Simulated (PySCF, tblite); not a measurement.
# C₆H₅FO: changes of charge, part 2 of 2

tblite 0.8.0 and PySCF 2.14.0. Atoms count from 0. The steps go on from the part before.

## (11) Harmonic vibrations (C₆H₅FO+ (doublet), O[C]1C=CC(=[F+])C=C1): PBE0-D3(BJ)/def2-SVP

What the job is given:

```
{"job": {"xc": "PBE0", "basis": "def2-SVP", "d3": "d3bj", "grid": 2, "kind": "hessian"}, "charge": 1, "multiplicity": 2}
O     -2.212385    -0.397302    -0.977761
C     -1.035424    -0.186228    -0.468141
C      0.092708     0.204802    -1.256079
C      1.298022     0.410908    -0.643670
C      1.392989     0.229503     0.761503
F      2.534362     0.429210     1.332785
C      0.288958    -0.159430     1.558400
C     -0.917126    -0.366478     0.949313
H     -2.252055    -0.264627    -1.940043
H     -0.014805     0.336214    -2.336624
H      2.189166     0.710871    -1.199948
H      0.427708    -0.283547     2.634768
H     -1.806634    -0.667407     1.507346
```

Log:

```text
coarse grid: 11792 points
cycle   1  E = -405.5171488724  dE =  1.764e+00  |g| = 4.846e-01  |ddm| = 3.087e+00
cycle   2  E = -405.3762132893  dE =  1.409e-01  |g| = 7.876e-01  |ddm| = 1.094e+00
cycle   3  E = -405.6072055901  dE = -2.310e-01  |g| = 9.610e-02  |ddm| = 7.249e-01
cycle   4  E = -405.6106848166  dE = -3.479e-03  |g| = 4.912e-02  |ddm| = 1.431e-01
cycle   5  E = -405.6118215611  dE = -1.137e-03  |g| = 1.430e-02  |ddm| = 5.792e-02
cycle   6  E = -405.6119222355  dE = -1.007e-04  |g| = 7.452e-03  |ddm| = 2.214e-02
cycle   7  E = -405.6119614999  dE = -3.926e-05  |g| = 1.980e-03  |ddm| = 9.965e-03
cycle   8  E = -405.6119678520  dE = -6.352e-06  |g| = 1.463e-03  |ddm| = 5.102e-03
final grid: 116920 points
cycle   9  E = -405.6732972902  dE = -2.220e-05  |g| = 6.383e-03  |ddm| = 2.222e-02
cycle  10  E = -405.6732687895  dE =  2.850e-05  |g| = 1.066e-02  |ddm| = 1.590e-02
cycle  11  E = -405.6733164159  dE = -4.763e-05  |g| = 1.061e-03  |ddm| = 1.013e-02
cycle  12  E = -405.6733170236  dE = -6.077e-07  |g| = 4.186e-04  |ddm| = 1.313e-03
cycle  13  E = -405.6733171712  dE = -1.476e-07  |g| = 2.018e-04  |ddm| = 6.599e-04
cycle  14  E = -405.6733172942  dE = -1.230e-07  |g| = 1.341e-04  |ddm| = 7.366e-04
cycle  15  E = -405.6733173345  dE = -4.033e-08  |g| = 7.490e-05  |ddm| = 5.320e-04
cycle  16  E = -405.6733173402  dE = -5.679e-09  |g| = 1.941e-05  |ddm| = 1.884e-04
cycle  17  E = -405.6733173406  dE = -4.022e-10  |g| = 8.246e-06  |ddm| = 5.171e-05
cycle  18  E = -405.6733173406  dE = -4.786e-11  |g| = 3.360e-06  |ddm| = 1.166e-05
converged SCF energy = -405.6733173406

mode    cm-1
  1     130.9
  2     312.9
  3     373.9
  4     378.3
  5     444.6
  6     458.7
  7     528.8
  8     613.7
  9     614.6
 10     728.2
 11     774.5
 12     793.3
 13     869.2
 14     877.6
 15     987.0
 16     988.6
 17    1004.2
 18    1112.9
 19    1164.7
 20    1167.5
 21    1298.7
 22    1346.5
 23    1423.0
 24    1479.1
 25    1507.5
 26    1562.9
 27    1577.0
 28    1733.0
 29    3218.8
 30    3239.8
 31    3244.6
 32    3250.0
 33    3774.6
ZPE 257.074  H(298)-E 275.893  G(298)-E 175.738 kJ/mol  S 335.92 J/(mol K)
```

It took 13 min on 1 thread of Arm Neoverse V1, shared host; peak memory 2.3 GiB.

Zero-point energy 257.07 kJ/mol (xTB gave 241.90).

## (12) Single point (C6H5FO): wB97X-D3(BJ)/ma-def2-TZVP

Geometry: PBE0-D3(BJ)/def2-SVP, that of another charge or spin state.

Settings changed since step 11:

```diff
@@ -1,2 +1,2 @@
-{"job": {"xc": "PBE0", "basis": "def2-SVP", "d3": "d3bj", "grid": 2, "kind": "hessian"}, "charge": 1, "multiplicity": 2}
+{"job": {"kind": "sp", "xc": "wB97X", "basis": "ma-def2-TZVP", "d3": "d3bj", "grid": 2}, "charge": 0, "multiplicity": 1}
 O     -2.212385    -0.397302    -0.977761
```

Log:

```text
coarse grid: 11792 points
cycle   1  E = -406.9014204768  dE =  1.913e+00  |g| = 7.036e-01  |ddm| = 3.630e+00
cycle   2  E = -406.9228894002  dE = -2.147e-02  |g| = 6.926e-01  |ddm| = 2.003e+00
cycle   3  E = -406.9941329865  dE = -7.124e-02  |g| = 6.941e-02  |ddm| = 9.335e-01
cycle   4  E = -406.9950313903  dE = -8.984e-04  |g| = 2.851e-02  |ddm| = 1.349e-01
cycle   5  E = -406.9952159675  dE = -1.846e-04  |g| = 8.505e-03  |ddm| = 4.836e-02
cycle   6  E = -406.9952333586  dE = -1.739e-05  |g| = 1.631e-03  |ddm| = 1.123e-02
cycle   7  E = -406.9952343381  dE = -9.795e-07  |g| = 6.488e-04  |ddm| = 5.282e-03
final grid: 116920 points
cycle   8  E = -406.9806902783  dE = -6.163e-05  |g| = 5.531e-03  |ddm| = 1.133e-01
cycle   9  E = -406.9806909992  dE = -7.209e-07  |g| = 5.217e-03  |ddm| = 1.098e-02
cycle  10  E = -406.9806946139  dE = -3.615e-06  |g| = 4.573e-04  |ddm| = 3.481e-03
cycle  11  E = -406.9806946564  dE = -4.246e-08  |g| = 1.864e-04  |ddm| = 1.040e-03
cycle  12  E = -406.9806946661  dE = -9.727e-09  |g| = 3.355e-05  |ddm| = 3.109e-04
converged SCF energy = -406.9806946661
```

Run time: 23 s. Hardware: 1 thread of Arm Neoverse V1, shared host; peak memory 1.4 GiB.

## (13) Single point (C6H5FO+ (doublet), O[C]1C=CC(=[F+])C=C1): wB97X-D3(BJ)/ma-def2-TZVP

Geometry: PBE0-D3(BJ)/def2-SVP.

Settings changed since step 12:

```diff
@@ -1,2 +1,2 @@
-{"job": {"kind": "sp", "xc": "wB97X", "basis": "ma-def2-TZVP", "d3": "d3bj", "grid": 2}, "charge": 0, "multiplicity": 1}
+{"job": {"kind": "sp", "xc": "wB97X", "basis": "ma-def2-TZVP", "d3": "d3bj", "grid": 2}, "charge": 1, "multiplicity": 2}
 O     -2.212385    -0.397302    -0.977761
```

Log:

```text
final grid: 116920 points
cycle   1  E = -406.6758156317  dE = -2.185e-02  |g| = 1.582e-01  |ddm| = 4.665e-01
cycle   2  E = -406.6815142174  dE = -5.699e-03  |g| = 1.142e-01  |ddm| = 3.130e-01
cycle   3  E = -406.6869794422  dE = -5.465e-03  |g| = 1.814e-02  |ddm| = 1.141e-01
cycle   4  E = -406.6871341402  dE = -1.547e-04  |g| = 6.182e-03  |ddm| = 1.409e-02
cycle   5  E = -406.6872090875  dE = -7.495e-05  |g| = 2.855e-03  |ddm| = 1.306e-02
cycle   6  E = -406.6872256620  dE = -1.657e-05  |g| = 1.464e-03  |ddm| = 5.016e-03
cycle   7  E = -406.6872322086  dE = -6.547e-06  |g| = 8.044e-04  |ddm| = 3.579e-03
cycle   8  E = -406.6872347513  dE = -2.543e-06  |g| = 5.119e-04  |ddm| = 2.329e-03
cycle   9  E = -406.6872357598  dE = -1.008e-06  |g| = 3.001e-04  |ddm| = 1.509e-03
cycle  10  E = -406.6872360993  dE = -3.395e-07  |g| = 1.098e-04  |ddm| = 1.071e-03
cycle  11  E = -406.6872361534  dE = -5.409e-08  |g| = 4.655e-05  |ddm| = 4.928e-04
cycle  12  E = -406.6872361579  dE = -4.451e-09  |g| = 3.236e-05  |ddm| = 9.504e-05
converged SCF energy = -406.6872361579
```

Wall time 52 s (1 thread of Arm Neoverse V1, shared host); peak memory 1.7 GiB.

## (14) Single point (C₆H₅FO): wB97X-D3(BJ)/ma-def2-TZVP in tetrahydrofuran

Geometry: PBE0-D3(BJ)/def2-SVP.

What the job is given:

```
{"job": {"kind": "sp", "xc": "wB97X", "basis": "ma-def2-TZVP", "d3": "d3bj", "grid": 2, "solvent": "tetrahydrofuran"}, "charge": 0, "multiplicity": 1}
O     -1.915968    -1.234965    -1.060500
C     -0.888386    -0.572242    -0.486038
C      0.136938     0.023010    -1.226956
C      1.174887     0.695318    -0.584338
C      1.181176     0.768536     0.801188
F      2.174546     1.410334     1.420583
C      0.169184     0.183545     1.554706
C     -0.864660    -0.486390     0.910571
H     -1.810568    -1.218935    -2.017189
H      0.126474    -0.038169    -2.319423
H      1.981526     1.164166    -1.150631
H      0.202030     0.259134     2.643189
H     -1.670815    -0.954356     1.478275
```

Log:

```text
final grid: 116920 points
cycle   1  E = -407.0013393933  dE = -8.132e-04  |g| = 1.786e-02  |ddm| = 6.179e-01
cycle   2  E = -407.0014124734  dE = -7.308e-05  |g| = 1.208e-02  |ddm| = 1.398e-01
cycle   3  E = -407.0014422926  dE = -2.982e-05  |g| = 2.990e-03  |ddm| = 2.850e-02
cycle   4  E = -407.0014453856  dE = -3.093e-06  |g| = 1.343e-03  |ddm| = 2.378e-02
cycle   5  E = -407.0014459701  dE = -5.845e-07  |g| = 3.065e-04  |ddm| = 8.428e-03
cycle   6  E = -407.0014460016  dE = -3.155e-08  |g| = 1.116e-04  |ddm| = 7.764e-04
cycle   7  E = -407.0014460080  dE = -6.398e-09  |g| = 3.863e-05  |ddm| = 3.898e-04
converged SCF energy = -407.0014460080
```

Wall time 21 s (1 thread of Arm Neoverse V1, shared host); peak memory 1.7 GiB.

## (15) Single point (C6H5FO+ (doublet), O[C]1C=CC(=[F+])C=C1): wB97X-D3(BJ)/ma-def2-TZVP in tetrahydrofuran

Geometry: PBE0-D3(BJ)/def2-SVP.

What the job is given:

```
{"job": {"kind": "sp", "xc": "wB97X", "basis": "ma-def2-TZVP", "d3": "d3bj", "grid": 2, "solvent": "tetrahydrofuran"}, "charge": 1, "multiplicity": 2}
O     -2.212385    -0.397302    -0.977761
C     -1.035424    -0.186228    -0.468141
C      0.092708     0.204802    -1.256079
C      1.298022     0.410908    -0.643670
C      1.392989     0.229503     0.761503
F      2.534362     0.429210     1.332785
C      0.288958    -0.159430     1.558400
C     -0.917126    -0.366478     0.949313
H     -2.252055    -0.264627    -1.940043
H     -0.014805     0.336214    -2.336624
H      2.189166     0.710871    -1.199948
H      0.427708    -0.283547     2.634768
H     -1.806634    -0.667407     1.507346
```

Log:

```text
final grid: 116920 points
cycle   1  E = -406.7680381366  dE = -8.026e-04  |g| = 1.497e-02  |ddm| = 4.680e-01
cycle   2  E = -406.7680945234  dE = -5.639e-05  |g| = 1.382e-02  |ddm| = 8.911e-02
cycle   3  E = -406.7681598951  dE = -6.537e-05  |g| = 2.360e-03  |ddm| = 1.492e-02
cycle   4  E = -406.7681673423  dE = -7.447e-06  |g| = 1.309e-03  |ddm| = 1.452e-02
cycle   5  E = -406.7681700190  dE = -2.677e-06  |g| = 6.585e-04  |ddm| = 4.067e-03
cycle   6  E = -406.7681716996  dE = -1.681e-06  |g| = 4.953e-04  |ddm| = 1.607e-03
cycle   7  E = -406.7681731941  dE = -1.494e-06  |g| = 2.092e-04  |ddm| = 2.669e-03
cycle   8  E = -406.7681733809  dE = -1.868e-07  |g| = 1.143e-04  |ddm| = 6.989e-04
cycle   9  E = -406.7681734455  dE = -6.460e-08  |g| = 4.854e-05  |ddm| = 5.707e-04
cycle  10  E = -406.7681734525  dE = -7.035e-09  |g| = 3.173e-05  |ddm| = 1.333e-04
converged SCF energy = -406.7681734525
```

Wall time 45 s (1 thread of Arm Neoverse V1, shared host); peak memory 1.7 GiB.

## (16) Changes of charge: wB97X-D3(BJ)/ma-def2-TZVP

This step combines the energies above: geometries from PBE0-D3(BJ)/def2-SVP, zero-point and thermal terms from PBE0-D3(BJ)/def2-SVP.

What the job is given:

```
{"job": {"kind": "rx", "dirs": [1], "geom": {"xc": "PBE0", "basis": "def2-SVP", "d3": "d3bj", "grid": 1}, "hess": 1, "level": {"xc": "wB97X", "basis": "ma-def2-TZVP", "d3": "d3bj", "solvents": ["tetrahydrofuran"]}}, "charge": 0, "multiplicity": 1}
O     -1.915968    -1.234965    -1.060500
C     -0.888386    -0.572242    -0.486038
C      0.136938     0.023010    -1.226956
C      1.174887     0.695318    -0.584338
C      1.181176     0.768536     0.801188
F      2.174546     1.410334     1.420583
C      0.169184     0.183545     1.554706
C     -0.864660    -0.486390     0.910571
H     -1.810568    -1.218935    -2.017189
H      0.126474    -0.038169    -2.319423
H      1.981526     1.164166    -1.150631
H      0.202030     0.259134     2.643189
H     -1.670815    -0.954356     1.478275
```

Output (the driver's rows laid out field by field):

```text
ionisation and electron attachment, wB97X-D3(BJ)/ma-def2-TZVP // PBE0-D3(BJ)/def2-SVP

row 1
  change                  oxidation
  charge                  1
  multiplicity            2
  vertical_ev             8.5302
  vertical_s2             0.771
  formula                 C6H5FO
  smiles                  O[C]1C=CC(=[F+])C=C1
  kept                    yes
  pieces                  1
  point_group             Cs
  adiabatic_electronic_ev 8.3109
  adiabatic_ev            8.3194
  free_energy_ev          8.2998
  s2                      0.771
  bonds_moved             0 1 1.351 1.3; 4 5 1.335 1.292; 1 7 1.399 1.434; 3 4 1.387 1.42
  spin_on                 4 C 0.339; 1 C 0.229; 0 O 0.184; 7 C 0.126
  charge_moved            0 O 0.156; 4 C 0.146; 1 C 0.119; 5 F 0.112
  vertical_back_ev        7.9854
  relaxation_parent_ev    0.3255
  relaxation_ion_ev       0.2192
  reorganisation_ev       0.5447
  solution                solvent tetrahydrofuran, absolute_potential_v 6.3365, solvation_parent_kj -23.08, solvation_ion_kj -212.5
```

It took 26 min on 1 thread of Arm Neoverse V1, shared host; peak memory 1.7 GiB.

Energy taken up on oxidation, or given off on reduction (eV; adiabatic with zero-point energy):

```
                    change               product  vertical  adiabatic  free energy  reorganisation  ⟨S²⟩
oxidation (multiplicity 2)  O[C]1C=CC(=[F+])C=C1      8.53       8.32         8.30            0.54  0.77
```

On oxidation to multiplicity 2 charge changes most on O0 (+0.16 e), C4 (+0.15 e), C1 (+0.12 e); the spin sits on C4 (0.34), C1 (0.23), O0 (0.18); the bond O0–C1 goes from 1.351 to 1.300 Å; the absolute potential is 6.34 V in tetrahydrofuran.

## (17) Results

This closing draws on all 2 parts.

| quantity | value |
| --- | --- |
| strongest single infrared mode (GFN2-xTB) | 1486 cm⁻¹, 270 km/mol |
| zero-point energy (GFN2-xTB) | 58.5 kcal/mol |
| point group | Cs |
| rotational constants (main isotopes) | 5.65, 1.46, 1.16 GHz |
| ionisation energy (wB97X-D3(BJ)/ma-def2-TZVP) | vertical 8.53 eV, adiabatic 8.32 eV |

What this shows: No mode is imaginary among the 33: a minimum at this level. The strongest single mode, at 1486 cm⁻¹, is spread over several atoms, C1, C4, C6, C3 among them. Unscaled tight-binding wavenumbers are off by several per cent, some by more. Its intensities can rank the bands wrongly. Over 7 steps the energy fell by 0.032 eV; of the close pairs, C4–F5 changed most, 1.352 to 1.335 Å (PBE0/def2-SVP). At wB97X-D3(BJ)/ma-def2-TZVP, relaxation with the zero-point term after oxidation moves the energy taken up from 8.53 eV (vertical) to 8.32 eV (adiabatic, with zero-point energy).
